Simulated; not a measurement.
**Palladium, beta-Sn type under r²SCAN: structure, energy and stiffness**

The plan for palladium in the beta-Sn type structure: relax it, solve it on a dense k-mesh, switch on spin-orbit coupling, then scale the cell to 7 volumes from 88 to 112 % of the relaxed one and try a fit of the equation of state. The k-meshes are 13×13×9 for the relaxation; 22×22×21 for the dense run; 14×14×13 for spin-orbit coupling; 15×15×15 for the volumes.

Computed with an electronic-structure code (DFT r2SCAN, plane waves (500 eV) with PAW, scalar-relativistic; PBE-made PAW files, unless a step says otherwise).

### 1 The starting structure

The structure is tetragonal, space group I4_1/amd (No. 141). Conventional cell: a = 4.837 Å, b = 4.837 Å, c = 2.641 Å, α = 90.00°, β = 90.00°, γ = 90.00°. Pd (site symmetry -4m2) has 6 Pd at 2.51 to 2.64 Å as nearest neighbours.

Coordinates:

```
Pd
1.0
    -2.41859    2.41859    1.32055
     2.41859   -2.41859    1.32055
     2.41859    2.41859   -1.32055
Pd
2
Cartesian
  0.0000 0.0000 0.0000
  0.0000 2.4186 0.6603
```

### 2 Relaxing cell and atoms

Contents of input.yaml:

```yaml
crystal:
  lattice:
    - [-2.4185932053, 2.4185932053, 1.3205518901]
    - [2.4185932053, -2.4185932053, 1.3205518901]
    - [2.4185932053, 2.4185932053, -1.3205518901]
  atoms:
    - { symbol: Pd, position: [0.0, 0.0, 0.0] }
    - { symbol: Pd, position: [0.75, 0.25, 0.5] }
hamiltonian:
  xc: r2scan
  pseudopotentials:
    kind: paw
    paw:
      Pd: "pseudopotentials/Pd.paw"
basis:
  ecutwfc: 500
  fft_grid_basis: typed
kpoints:
  mp_grid: { grid: [13, 13, 9], shift: [0, 0, 0] }
magnetization:
  spin_polarized: false
scf:
  occupations: { method: fermi_dirac, width: 0.1 }
relax:
  max_steps: 60
  f_tol: 0.01
  cell: {}
output:
  write_density: true
  write_potential: true
  elf: true
  volumetric_format: npy
```

Launch:

```console
$ dft run input.yaml --threads 1 --pin off --max-ram 3584MiB --backend cpu --events-out ev --progress --plain --runs-dir out
```

Log:

```text
Warning: crystal.symmetry: narrowed to the stabiliser of the k-point mesh — unitary ops 16 → 4; excluded 12 operations that carry a point of the 13×13×9 mesh (shift [0, 0, 0]) off the mesh (the run samples exactly the mesh kpoints.mp_grid names, as under crystal.symmetry.detect: false, and its converged state has the mesh's symmetry, not the crystal's; ε∞, the Born charges and the force constants of a linear response (`dielectric:` by the response, `phonons.method: dfpt`) are averaged over those of the crystal's operations that the state keeps within a tolerance, where `mesh_tensors`, `unaveraged_element` or `gamma_mean_max_change_ev_ang2` stands beside them; a row that `dielectric.field_direction` solves alone is averaged likewise, with nothing beside; a Γ-centred mesh of equal divisions is mapped onto itself by every operation and keeps the whole group, as does a half-shifted one under kpoints.further_shifts: images)
Engine: dft, x86_64-unknown-linux-gnu
Pseudopotentials: kind: paw
Pseudopotential: Pd, paw, valence charge 18, recommended cutoff 500 eV (meta_gga), <dir>
Functional definition: r2SCAN
  parameter k0 = 0.174
  parameter k1 = 0.065
  parameter a1 = 4.9479
  exchange = r2scan_x(k0 = k0, k1 = k1, a1 = a1)
  correlation = r2scan_c
Crystal: 2 atoms, lattice volume = 30.899 Å³
Basis set: ecut = 500 eV, 789 PW (Γ), exchange–correlation on 108×108×108 points (64 copies of the dense FFT grid, shifted against one another)
Bands: 22, of which v1, the nominal top of the filled ones, is band 18 counted from 1 (17 counted from 0)
Symmetry: 4 space group operations
k-points: 413 of 1521
Non-local potential: Pd, projectors of the file, l = 0: 2, l = 1: 2, l = 2: 2, l = 3: 1
PAW form: soft (Blöchl's): semilocal exchange-correlation on the pseudo side does not see the compensation charge
PAW frozen core: Pd, regenerated for the run's functional (the file was generated under x = pbe(κ = 0.804, μ = 0.2195149727645171), c = pbe(β = 0.06672455060314922))
PAW one-centre angular grid: Pd, 590 points (default); XC on 160 Gauss nodes
Initial density: superposition of atomic densities (neutral atoms: chi_scale 0, normalization atom), corrected by the library's trained network
Initial wavefunctions: pseudopotential atomic-orbital guess
Functional: x = r2scan, c = r2scan; τ floored in thin density (d = 2e-4 eV/Å³)
SCF iter   1: F=—  HF=-13970.763410 eV  |F-HF|=—  |Δ(HF+E_count)|=         —  Δρ=2.09e-2  dr2=9.61e-2  dr2_τ=2.90e-2  ethr=1.77e-3  ⟨swp⟩=5.1  Hψ=38114  notcnv=0
preconditioner: auto → Kerker (q_TF=auto, 2.799 Å⁻¹)  [metal: Δε(μ)=0.005 eV  Ē_g=9.404 eV  σ=0.100 eV  W_gap=0.01  n_scr=16 (ndim 8)  ℏωp=29.9 eV  f_vac=0.000  D(μ)=2.08/eV (n_scr^D=16)]
SCF iter   2: F=—  HF=-13970.773430 eV  |F-HF|=—  |Δ(HF+E_count)|=   1.00e-2  Δρ=9.54e-3  dr2=1.15e-2  dr2_τ=2.06e-3  ethr=2.67e-4  ⟨swp⟩=1.1  Hψ=12525  notcnv=0
SCF iter   3: F=—  HF=-13970.775506 eV  |F-HF|=—  |Δ(HF+E_count)|=   2.08e-3  Δρ=4.17e-3  dr2=4.67e-3  dr2_τ=2.02e-4  ethr=3.19e-5  ⟨swp⟩=1.0  Hψ=9086  notcnv=0
SCF iter   4: F=—  HF=-13970.775069 eV  |F-HF|=—  |Δ(HF+E_count)|=   4.37e-4  Δρ=9.45e-4  dr2=2.74e-4  dr2_τ=1.15e-5  ethr=1.30e-5  ⟨swp⟩=2.1  Hψ=13119  notcnv=0
SCF iter   5: F=—  HF=-13970.775215 eV  |F-HF|=—  |Δ(HF+E_count)|=   1.46e-4  Δρ=3.61e-4  dr2=2.29e-5  dr2_τ=2.01e-6  ethr=7.60e-7  ⟨swp⟩=2.0  Hψ=13241  notcnv=0
SCF iter   6: F=—  HF=-13970.775232 eV  |F-HF|=—  |Δ(HF+E_count)|=   1.67e-5  Δρ=1.14e-4  dr2=3.00e-6  dr2_τ=1.05e-7  ethr=6.35e-8  ⟨swp⟩=2.1  Hψ=12621  notcnv=0
SCF iter   7: F=—  HF=-13970.775233 eV  |F-HF|=—  |Δ(HF+E_count)|=   8.66e-7  Δρ=2.14e-5  dr2=1.08e-7  dr2_τ=3.44e-9  ethr=8.33e-9  ⟨swp⟩=2.0  Hψ=13233  notcnv=0
SCF iter   8: F=-13970.775233 eV  HF=-13970.775233 eV  |F-HF|=1.51e-9  |Δ(HF+E_count)|=   6.58e-8  Δρ=2.26e-6  dr2=1.14e-9  dr2_τ=4.96e-11  ethr=2.78e-10  ⟨swp⟩=7.0  Hψ=51743  notcnv=0
SCF 1 converged in 8 iterations: F = -13970.775233 eV  dr2 = 1.14e-9
relax step   1: F+E_penalty+E_count = -13970.77523265 eV  Δ(F+E_penalty+E_count) = +0.000e0 eV  max|allowed force component| = 1.084e-4 eV/Å  Δτ_max = 0.0000 Å  P = +11.386 GPa  Ω = 30.899 Å³  (8 SCF iters, dr2 threshold 1.00e-7 eV, accepted)
[... from here on, the SCF cycles and remarks between the steps are left out ...]
relax step   2: F+E_penalty+E_count = -13970.83322974 eV  Δ(F+E_penalty+E_count) = -5.800e-2 eV  max|allowed force component| = 3.011e-4 eV/Å  Δτ_max = 0.0000 Å  P = -3.358 GPa  Ω = 33.698 Å³  energy of the carried Pulay correction = -4.720e-3 eV  (9 SCF iters, dr2 threshold 2.00e-7 eV, accepted)
relax step   3: F+E_penalty+E_count = -13970.84346121 eV  Δ(F+E_penalty+E_count) = -1.023e-2 eV  max|allowed force component| = 2.637e-4 eV/Å  Δτ_max = 0.0000 Å  P = -0.513 GPa  Ω = 33.018 Å³  energy of the carried Pulay correction = -3.609e-3 eV  (7 SCF iters, dr2 threshold 2.00e-7 eV, accepted)
relax step   4: F+E_penalty+E_count = -13970.84506143 eV  Δ(F+E_penalty+E_count) = -1.600e-3 eV  max|allowed force component| = 1.088e-3 eV/Å  Δτ_max = 0.0011 Å  P = -0.172 GPa  Ω = 32.935 Å³  energy of the carried Pulay correction = -3.471e-3 eV  (6 SCF iters, dr2 threshold 2.00e-7 eV, accepted)
relax step   5: F+E_penalty+E_count = -13970.86617313 eV  Δ(F+E_penalty+E_count) = -2.111e-2 eV  max|allowed force component| = 7.125e-3 eV/Å  Δτ_max = 0.0090 Å  P = +0.195 GPa  Ω = 32.719 Å³  energy of the carried Pulay correction = -3.112e-3 eV  (8 SCF iters, dr2 threshold 2.00e-7 eV, accepted)
relax step   6: F+E_penalty+E_count = -13970.91411389 eV  Δ(F+E_penalty+E_count) = -4.794e-2 eV  max|allowed force component| = 3.484e-3 eV/Å  Δτ_max = 0.0097 Å  P = +0.293 GPa  Ω = 32.417 Å³  energy of the carried Pulay correction = -2.608e-3 eV  (9 SCF iters, dr2 threshold 2.00e-7 eV, accepted)
relax step   7: F+E_penalty+E_count = -13970.99544531 eV  Δ(F+E_penalty+E_count) = -8.133e-2 eV  max|allowed force component| = 4.037e-3 eV/Å  Δτ_max = 0.0069 Å  P = +0.570 GPa  Ω = 31.954 Å³  energy of the carried Pulay correction = -1.822e-3 eV  (8 SCF iters, dr2 threshold 2.00e-7 eV, accepted)
relax step   8: F+E_penalty+E_count = -13971.09668829 eV  Δ(F+E_penalty+E_count) = -1.012e-1 eV  max|allowed force component| = 2.512e-2 eV/Å  Δτ_max = 0.0068 Å  P = +1.066 GPa  Ω = 31.400 Å³  energy of the carried Pulay correction = -8.683e-4 eV  (7 SCF iters, dr2 threshold 2.00e-7 eV, accepted)
relax step   9: F+E_penalty+E_count = -13971.18698814 eV  Δ(F+E_penalty+E_count) = -9.030e-2 eV  max|allowed force component| = 1.032e-2 eV/Å  Δτ_max = 0.0004 Å  P = +1.970 GPa  Ω = 30.802 Å³  energy of the carried Pulay correction = +1.821e-4 eV  (7 SCF iters, dr2 threshold 2.00e-7 eV, accepted)
relax step  10: F+E_penalty+E_count = -13971.23613652 eV  Δ(F+E_penalty+E_count) = -4.915e-2 eV  max|allowed force component| = 7.318e-3 eV/Å  Δτ_max = 0.0031 Å  P = +1.474 GPa  Ω = 30.495 Å³  energy of the carried Pulay correction = +7.318e-4 eV  (7 SCF iters, dr2 threshold 2.00e-7 eV, accepted)
relax step  11: F+E_penalty+E_count = -13971.27514252 eV  Δ(F+E_penalty+E_count) = -3.901e-2 eV  max|allowed force component| = 5.036e-2 eV/Å  Δτ_max = 0.0095 Å  P = +0.736 GPa  Ω = 30.266 Å³  energy of the carried Pulay correction = +1.141e-3 eV  (7 SCF iters, dr2 threshold 2.00e-7 eV, accepted)
relax step  12: F+E_penalty+E_count = -13971.30297618 eV  Δ(F+E_penalty+E_count) = -2.783e-2 eV  max|allowed force component| = 5.368e-2 eV/Å  Δτ_max = 0.0135 Å  P = -0.310 GPa  Ω = 30.114 Å³  energy of the carried Pulay correction = +1.415e-3 eV  (9 SCF iters, dr2 threshold 2.00e-7 eV, accepted)
relax step  13: F+E_penalty+E_count = -13971.31727566 eV  Δ(F+E_penalty+E_count) = -1.430e-2 eV  max|allowed force component| = 4.951e-2 eV/Å  Δτ_max = 0.0081 Å  P = +1.111 GPa  Ω = 29.769 Å³  energy of the carried Pulay correction = +2.038e-3 eV  (8 SCF iters, dr2 threshold 2.00e-7 eV, accepted)
relax step  14: F+E_penalty+E_count = -13971.32369688 eV  Δ(F+E_penalty+E_count) = -6.421e-3 eV  max|allowed force component| = 2.404e-4 eV/Å  Δτ_max = 0.0002 Å  P = +0.281 GPa  Ω = 29.984 Å³  energy of the carried Pulay correction = +1.647e-3 eV  (7 SCF iters, dr2 threshold 2.00e-7 eV, accepted)
relax step  15: F+E_penalty+E_count = -13971.32368253 eV  Δ(F+E_penalty+E_count) = +1.435e-5 eV  max|allowed force component| = 2.238e-4 eV/Å  Δτ_max = 0.0002 Å  P = -0.057 GPa  Ω = 30.026 Å³  energy of the carried Pulay correction = +1.572e-3 eV  (4 SCF iters, dr2 threshold 2.00e-7 eV, accepted)
relax step  16: F+E_penalty+E_count = -13971.32370074 eV  Δ(F+E_penalty+E_count) = -1.821e-5 eV  max|allowed force component| = 7.162e-5 eV/Å  Δτ_max = 0.0000 Å  P = +0.000 GPa  Ω = 30.017 Å³  energy of the carried Pulay correction = +1.588e-3 eV  (4 SCF iters, dr2 threshold 1.69e-8 eV, accepted)
relax step  17: F+E_penalty+E_count = -13971.37596102 eV  Δ(F+E_penalty+E_count) = -5.226e-2 eV  max|allowed force component| = 9.977e-5 eV/Å  Δτ_max = 0.0000 Å  P = +2.321 GPa  Ω = 30.017 Å³  stress off target by 6.86e0 GPa  SCF on the basis re-selected at this cell (its energy is not comparable with the rows above)  (8 SCF iters)
relax step  18: F+E_penalty+E_count = -13971.39291748 eV  Δ(F+E_penalty+E_count) = -1.696e-2 eV  max|allowed force component| = 3.590e-3 eV/Å  Δτ_max = 0.0001 Å  P = +1.021 GPa  Ω = 30.190 Å³  energy of the carried Pulay correction = -3.246e-4 eV  (7 SCF iters, dr2 threshold 2.00e-7 eV, accepted)
relax step  19: F+E_penalty+E_count = -13971.39683964 eV  Δ(F+E_penalty+E_count) = -3.922e-3 eV  max|allowed force component| = 1.035e-3 eV/Å  Δτ_max = 0.0002 Å  P = -0.086 GPa  Ω = 30.373 Å³  energy of the carried Pulay correction = -6.629e-4 eV  (7 SCF iters, dr2 threshold 2.00e-7 eV, accepted)
relax step  20: F+E_penalty+E_count = -13971.39692347 eV  Δ(F+E_penalty+E_count) = -8.384e-5 eV  max|allowed force component| = 4.727e-4 eV/Å  Δτ_max = 0.0001 Å  P = +0.053 GPa  Ω = 30.351 Å³  energy of the carried Pulay correction = -6.239e-4 eV  (5 SCF iters, dr2 threshold 1.92e-7 eV, accepted)
relax step  21: F+E_penalty+E_count = -13971.39691315 eV  Δ(F+E_penalty+E_count) = +1.033e-5 eV  max|allowed force component| = 1.638e-4 eV/Å  Δτ_max = 0.0000 Å  P = +0.002 GPa  Ω = 30.359 Å³  energy of the carried Pulay correction = -6.387e-4 eV  (4 SCF iters, dr2 threshold 2.71e-8 eV, accepted)
relax step  22: F+E_penalty+E_count = -13971.39772916 eV  Δ(F+E_penalty+E_count) = -8.160e-4 eV  max|allowed force component| = 1.730e-4 eV/Å  Δτ_max = 0.0000 Å  P = +0.008 GPa  Ω = 30.359 Å³  stress off target by 3.60e-2 GPa  SCF on the basis re-selected at this cell (its energy is not comparable with the rows above)  (6 SCF iters)
basis re-selected at this cell: Δ(F+E_penalty+E_count) = -8.160e-4 eV, ΔP = +0.006 GPa vs the last step (what re-selecting the basis moved, of the pressure what is left beyond the Pulay correction that the steps carried, after the strain that the cell walked since its last selection, with what the two solves' SCF thresholds leave and, on support functions, any second-order correction that the steps lacked; it is no measure of the basis error at this ecutwfc). This SCF's stress stands 3.60e-2 GPa from its target on what of the cell is left free (relax.cell.stress_tol is 5.00e-2 GPa) and its largest allowed force component is 1.73e-4 eV/Å (relax.f_tol is 1.00e-2 eV/Å): within both
SCF converged after 6 iterations
Free energy (F): -13971.397729 eV
Harris-Foulkes:  -13971.397729 eV  (|F-HF|=9.09e-12)
Internal energy: -13971.285419 eV  (E = F + TS)
E sigma→0 (E₀):  -13971.341574 eV
Entropy (-TS):   -0.112310 eV (-56.155 meV/atom)
Fermi energy:    18.875542 eV
--- Per-component energies (eV) ---
  E_band       = -331.911300
  E_kinetic    = 1030.654887
  E_local      = -3602.039743  (includes V_loc(G=0)·N_el)
  E_nonlocal   = 435.668520
  E_hartree    = 1464.975580
  E_xc         = -320.297158
  E_vxc        = -464.475673  (∫ρ·V_xc dr)
  E_paw        = -7544.393991  (= ΣΔE_a)
  E_vpaw       = -695.817233  (= ΣTr[D̂ρ^β])
  E_aug_tail   = 0.000226  (compensation charges beyond the density's cutoff)
  E_vtau       = 34.146560  (kinetic-family band-sum trace: ∫τ·v_τ [+ j·A + Jᵃ·Aᵃ] dr)
  E_ewald      = -5434.949567
  E_core_change = -0.904173  (= ΣΔE_core)
  E_smearing   = -0.112310  (= −TS)
  E_closure    = 0.000000  (closes the sum)
  Σ components = -13971.397729   (vs F -13971.397729, Δ=0.00e0)
--- Forces (eV/Å), atoms counted from 1 ---
  atom   1  Pd     0.00017299    -0.00017299     0.00000000
  atom   2  Pd    -0.00017299     0.00017299     0.00000000
  max |Σ_I F_I| component: 0.00e0 eV/Å
--- Stress (GPa, compression-positive) ---
        0.008770      -0.027212       0.001715
       -0.027212       0.008770       0.001715
        0.001715       0.001715       0.006004
  P = ⅓ Tr σ = 0.0078 GPa (0.078 kbar)
--- Band table (eV; the first three rows and the last of 413) ---
  k-point 0: bands = ["-67.4970", "-67.4492", "-32.5360", "-32.2483", "-32.1871", "-32.1845", "-32.1781", "-32.1436", "11.9582", "13.7076", "15.4041", "15.9118", "16.4702", "16.4960", "16.5442", "16.9290", "17.9428", "17.9912", "18.8233", "19.8670", "25.6987", "36.6811"]
  k-point 1: bands = ["-67.4911", "-67.4461", "-32.5202", "-32.2853", "-32.2254", "-32.1989", "-32.1894", "-32.1449", "12.3629", "14.0265", "15.3870", "15.7011", "16.5358", "16.6961", "16.7291", "16.7588", "17.5456", "17.9264", "17.9931", "21.5483", "25.7075", "35.9645"]
  k-point 2: bands = ["-67.4756", "-67.4389", "-32.4769", "-32.3783", "-32.3298", "-32.2316", "-32.2093", "-32.1560", "13.4004", "14.6500", "15.1752", "15.4131", "16.1774", "16.2577", "17.0043", "17.4171", "17.4239", "17.8764", "17.9846", "23.9767", "25.8409", "32.8721"]
  k-point 412: bands = ["-67.4364", "-67.4354", "-32.5819", "-32.5798", "-32.2652", "-32.2589", "-32.2499", "-32.2481", "13.6777", "13.6989", "14.5385", "14.5451", "17.5216", "17.5369", "18.7367", "18.8313", "18.9364", "19.0399", "20.5697", "21.1365", "28.0493", "28.3927"]
--- Relaxed structure (20 steps of the walk, 20 accepted, 2 SCFs on fresh bases) ---
  F+E_penalty+E_count = -13971.39772916 eV   max|allowed force component| = 1.730e-4 eV/Å   (the final SCF, on the basis selected at the relaxed cell)
  cell:  # Å, volume = 30.3594 Å³
    - [-3.317186048689462, 3.3136075577861175, 1.346811337783345]
    - [3.3136075577861175, -3.317186048689462, 1.346811337783345]
    - [1.701570995755738, 1.701570995755738, -1.3533653504268022]
  atoms:
    - { symbol: Pd, position: [-6.041590897984591e-5, 6.041590897984591e-5, -9.93033233839633e-25] }
    - { symbol: Pd, position: [0.75006041590898, 0.24993958409102024, 0.5000000000000003] }
```

Run time: 16 min. Hardware: 1 thread of Intel Xeon Platinum 8259CL at 2.50GHz (Skylake/Cascade Lake), shared host; peak memory 0.89 GiB.

The walk, from the log:

```
step  energy change (meV/atom)  largest force (eV/Å)  pressure (GPa)  volume (Å³/atom)
   1                      0.00                0.0001           11.39            15.449
   2                    -29.00                0.0003           -3.36            16.849
   3                    -34.11                0.0003           -0.51            16.509
   4                    -34.91                0.0011           -0.17            16.467
   5                    -45.47                0.0071            0.20            16.359
   6                    -69.44                0.0035            0.29            16.209
   7                   -110.11                0.0040            0.57            15.977
   8                   -160.73                0.0251            1.07            15.700
   9                   -205.88                0.0103            1.97            15.401
  10                   -230.45                0.0073            1.47            15.247
  11                   -249.95                0.0504            0.74            15.133
  12                   -263.87                0.0537           -0.31            15.057
  13                   -271.02                0.0495            1.11            14.885
  14                   -274.23                0.0002            0.28            14.992
  15                   -274.22                0.0002           -0.06            15.013
  16                   -274.23                0.0001            0.00            15.008
  17                   -300.36                0.0001            2.32            15.008
  18                   -308.84                0.0036            1.02            15.095
  19                   -310.80                0.0010           -0.09            15.187
  20                   -310.85                0.0005            0.05            15.176
  21                   -310.84                0.0002            0.00            15.180
  22                   -311.25                0.0002            0.01            15.180
```

Steps that repeat a cell are solved on a basis chosen anew, so their changes of energy are no gain of the relaxation.

Changes in the cell that was computed:

|  | before | after | change |
| --- | --- | --- | --- |
| a (Å) | 3.666 | 4.878 | +33.1 % |
| b (Å) | 3.666 | 4.878 | +33.1 % |
| c (Å) | 3.666 | 2.761 | -24.7 % |
| α (°) | 97.45 | 97.80 | +0.4 % |
| β (°) | 97.45 | 97.80 | +0.4 % |
| γ (°) | 137.78 | 147.95 | +7.4 % |
| volume (Å³/atom) | 15.449 | 15.180 | -1.7 % |
| shortest distance (Å) | 2.507 | 2.694 | +7.4 % |
| space group (spins left aside) | I4_1/amd | C2/c | changed |

(Continued in part 2 of 3.)
